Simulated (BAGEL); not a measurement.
# CH4FNZn (SMILES [NH2][Zn][CH2]F): HF/def2-SVP (density fitting with qzvpp-jkfit)

Aim: the vertical ionisation energy of CH4FNZn at HF/def2-SVP (density fitting with qzvpp-jkfit), from 2 runs. 

The results are computed with BAGEL 1.2.2.

10 further runs of the same task are left out: 8 that didn't finish, 2 set aside as unsound or not needed.

### Step 1. The system as given

CH4FNZn: 8 atoms, total charge 0, spin state singlet. SMILES: `[NH2][Zn][CH2]F`. Geometry: a GFN2-xTB relaxation, a rough one for these elements and not checked as a minimum.

Bond lengths: N1–Zn2 1.847 Å, Zn2–C3 2.024 Å, C3–F4 1.399 Å, N1–H5 1.012 Å, N1–H6 1.010 Å, C3–H7 1.088 Å, C3–H8 1.089 Å. Angles: N1–Zn2–C3 145.3°, Zn2–C3–F4 96.0°, Zn2–N1–H5 116.5°, Zn2–N1–H6 121.6°, Zn2–C3–H7 120.0°, Zn2–C3–H8 117.1°, F4–C3–H7 105.7°, F4–C3–H8 105.9°, H5–N1–H6 106.2°, H7–C3–H8 109.5°.

### Step 2. The energy at HF/def2-SVP (density fitting with qzvpp-jkfit)

Contents of job.json:

```json
{ "bagel": [

{
  "title": "molecule",
  "basis": "svp",
  "df_basis": "qzvpp-jkfit",
  "angstrom": true,
  "geometry": [
    { "atom": "N", "xyz": [      -0.745310,       1.803920,      -0.651130 ] },
    { "atom": "Zn", "xyz": [       0.054120,       0.532010,       0.423570 ] },
    { "atom": "C", "xyz": [       0.783670,      -1.353640,       0.510360 ] },
    { "atom": "F", "xyz": [      -0.108400,      -1.898290,      -0.418870 ] },
    { "atom": "H", "xyz": [      -1.680000,       1.595900,      -0.978710 ] },
    { "atom": "H", "xyz": [      -0.745510,       2.782780,      -0.402250 ] },
    { "atom": "H", "xyz": [       0.662340,      -1.943280,       1.417030 ] },
    { "atom": "H", "xyz": [       1.779090,      -1.519400,       0.100020 ] }
  ]
},

{
  "title": "hf",
  "charge": 0
},

{
  "title": "print",
  "file": "orbitals.molden",
  "orbitals": true
}

]}
```

Run with:

```console
$ BAGEL_NUM_THREADS=1 BAGEL job.json > job.out
```

Standard output:

```text
* using 1 threads per process

  ===============================================================
  ===============================================================

  *** Geometry ***

  { "atom" : "N", "xyz" : [     -1.408432,      3.408915,     -1.230457 ] },
  { "atom" : "Zn", "xyz" : [      0.102272,      1.005353,      0.800431 ] },
  { "atom" : "C", "xyz" : [      1.480922,     -2.558009,      0.964441 ] },
  { "atom" : "F", "xyz" : [     -0.204846,     -3.587248,     -0.791550 ] },
  { "atom" : "H", "xyz" : [     -3.174740,      3.015814,     -1.849494 ] },
  { "atom" : "H", "xyz" : [     -1.408810,      5.258692,     -0.760142 ] },
  { "atom" : "H", "xyz" : [      1.251641,     -3.672267,      2.677799 ] },
  { "atom" : "H", "xyz" : [      3.361993,     -2.871250,      0.189010 ] },

  Number of auxiliary basis functions:      565

  Since a DF basis is specified, we compute 2- and 3-index integrals:
    o Being stored without compression. Storage requirement is 0.039 GB

  Number of basis functions:       93
  Number of electrons      :       56

    * METHOD: MOLECULE                             0.29

  *** RHF ***

  === Nuclear Repulsion ===
   246.7607347036

      * DIIS with orbital gradients will be used.

  === RHF iteration (svp) ===
      0      -1971.21184394          0.01839016           0.09
      1      -1971.36167875          0.01207906           0.09
      2      -1971.44500630          0.00114953           0.09
      3      -1971.44635768          0.00043133           0.09
      4      -1971.44649134          0.00010949           0.09
      5      -1971.44650337          0.00004010           0.09
      6      -1971.44650513          0.00001576           0.09
      7      -1971.44650552          0.00000326           0.09
      8      -1971.44650553          0.00000147           0.09
      9      -1971.44650553          0.00000060           0.09
     10      -1971.44650554          0.00000018           0.09
     11      -1971.44650554          0.00000009           0.09
     12      -1971.44650554          0.00000003           0.09
     13      -1971.44650554          0.00000001           0.09
     14      -1971.44650554          0.00000000           0.09
    * SCF iteration converged.

    * Permanent dipole moment:
           (   -0.236655,    -0.696316,    -1.297928) a.u.

    * METHOD: HF                                   1.57

    * METHOD: PRINT                                0.01

  ===============================================================
```

Run time: 2.1 s. Hardware: 1 thread of Arm Neoverse V2, shared host; peak memory 0.15 GiB.

### Step 3. The doublet cation, same level

Contents of input.json:

```json
{ "bagel": [

{
  "title": "molecule",
  "basis": "svp",
  "df_basis": "qzvpp-jkfit",
  "angstrom": "true",
  "geometry": [
    { "atom": "N", "xyz": [      -0.745310,       1.803920,      -0.651130 ] },
    { "atom": "Zn", "xyz": [       0.054120,       0.532010,       0.423570 ] },
    { "atom": "C", "xyz": [       0.783670,      -1.353640,       0.510360 ] },
    { "atom": "F", "xyz": [      -0.108400,      -1.898290,      -0.418870 ] },
    { "atom": "H", "xyz": [      -1.680000,       1.595900,      -0.978710 ] },
    { "atom": "H", "xyz": [      -0.745510,       2.782780,      -0.402250 ] },
    { "atom": "H", "xyz": [       0.662340,      -1.943280,       1.417030 ] },
    { "atom": "H", "xyz": [       1.779090,      -1.519400,       0.100020 ] }
  ]
},

{
  "title": "rohf",
  "charge": 1,
  "nopen": 1
},

{
  "title": "print",
  "file": "orbitals.molden",
  "orbitals": "true"
}

]}
```

Run with:

```console
$ BAGEL_NUM_THREADS=1 BAGEL input.json > input.out
```

Standard output:

```text
* using 1 threads per process

  ===============================================================
  ===============================================================

  *** Geometry ***

  { "atom" : "N", "xyz" : [     -1.408432,      3.408915,     -1.230457 ] },
  { "atom" : "Zn", "xyz" : [      0.102272,      1.005353,      0.800431 ] },
  { "atom" : "C", "xyz" : [      1.480922,     -2.558009,      0.964441 ] },
  { "atom" : "F", "xyz" : [     -0.204846,     -3.587248,     -0.791550 ] },
  { "atom" : "H", "xyz" : [     -3.174740,      3.015814,     -1.849494 ] },
  { "atom" : "H", "xyz" : [     -1.408810,      5.258692,     -0.760142 ] },
  { "atom" : "H", "xyz" : [      1.251641,     -3.672267,      2.677799 ] },
  { "atom" : "H", "xyz" : [      3.361993,     -2.871250,      0.189010 ] },

  Number of auxiliary basis functions:      565

  Since a DF basis is specified, we compute 2- and 3-index integrals:
    o Being stored without compression. Storage requirement is 0.039 GB

  Number of basis functions:       93
  Number of electrons      :       56

    * METHOD: MOLECULE                             0.29

  *** Open-shell HF ***

  === Nuclear Repulsion ===
   246.7607347036

      * DIIS with orbital gradients will be used.

  === ROHF iteration (svp) ===
      0      -1970.86622767          0.03719394           0.18
      1      -1970.95887520          0.03259606           0.18
      2      -1971.01222992          0.02595648           0.18
      3      -1971.11024387          0.00148190           0.18
      4      -1971.11068064          0.00110648           0.18
      5      -1971.11180635          0.00079046           0.18
      6      -1971.11282504          0.00060612           0.18
      7      -1971.11365684          0.00025952           0.18
      8      -1971.11400224          0.00018594           0.18
      9      -1971.11403268          0.00005715           0.18
     10      -1971.11407044          0.00003959           0.18
     11      -1971.11406657          0.00001239           0.18
     12      -1971.11406982          0.00000519           0.18
     13      -1971.11406976          0.00000311           0.18
     14      -1971.11406949          0.00000172           0.18
     15      -1971.11406952          0.00000105           0.18
     16      -1971.11406954          0.00000059           0.18
     17      -1971.11406964          0.00000025           0.18
     18      -1971.11406972          0.00000014           0.18
     19      -1971.11406973          0.00000005           0.18
     20      -1971.11406974          0.00000003           0.18
     21      -1971.11406974          0.00000002           0.18
     22      -1971.11406974          0.00000001           0.18
     23      -1971.11406974          0.00000001           0.18
    * SCF iteration converged.

    * S^2 (ROHF) is 0.7500

    * Permanent dipole moment:
           (   -1.066880,     0.562407,    -1.695510) a.u.

    * METHOD: ROHF                                 4.57

    * METHOD: PRINT                                0.01

  ===============================================================
```

Wall time 5.1 s (1 thread of Arm Neoverse V2, shared host); peak memory 0.15 GiB.

### Step 4. Outcome

Level: HF/def2-SVP (density fitting with qzvpp-jkfit).

| quantity | value |
| --- | --- |
| singlet CH4FNZn: total energy | -1971.44651 Eh |
| singlet CH4FNZn: dipole moment | 3.79 D |
| singlet CH4FNZn: HOMO energy | -9.80 eV |
| singlet CH4FNZn: LUMO energy | 1.80 eV |
| singlet CH4FNZn: HOMO–LUMO gap | 11.60 eV |
| doublet cation: total energy | -1971.11407 Eh |
| doublet cation: ⟨S²⟩ | 0.750 |
| vertical ionisation energy (to the doublet cation) | 9.046 eV |

What this shows: Removing an electron at fixed nuclei costs 9.05 eV (873 kJ/mol). −ε(HOMO) before ionisation, 9.80 eV, is 0.75 eV above this ionisation energy.
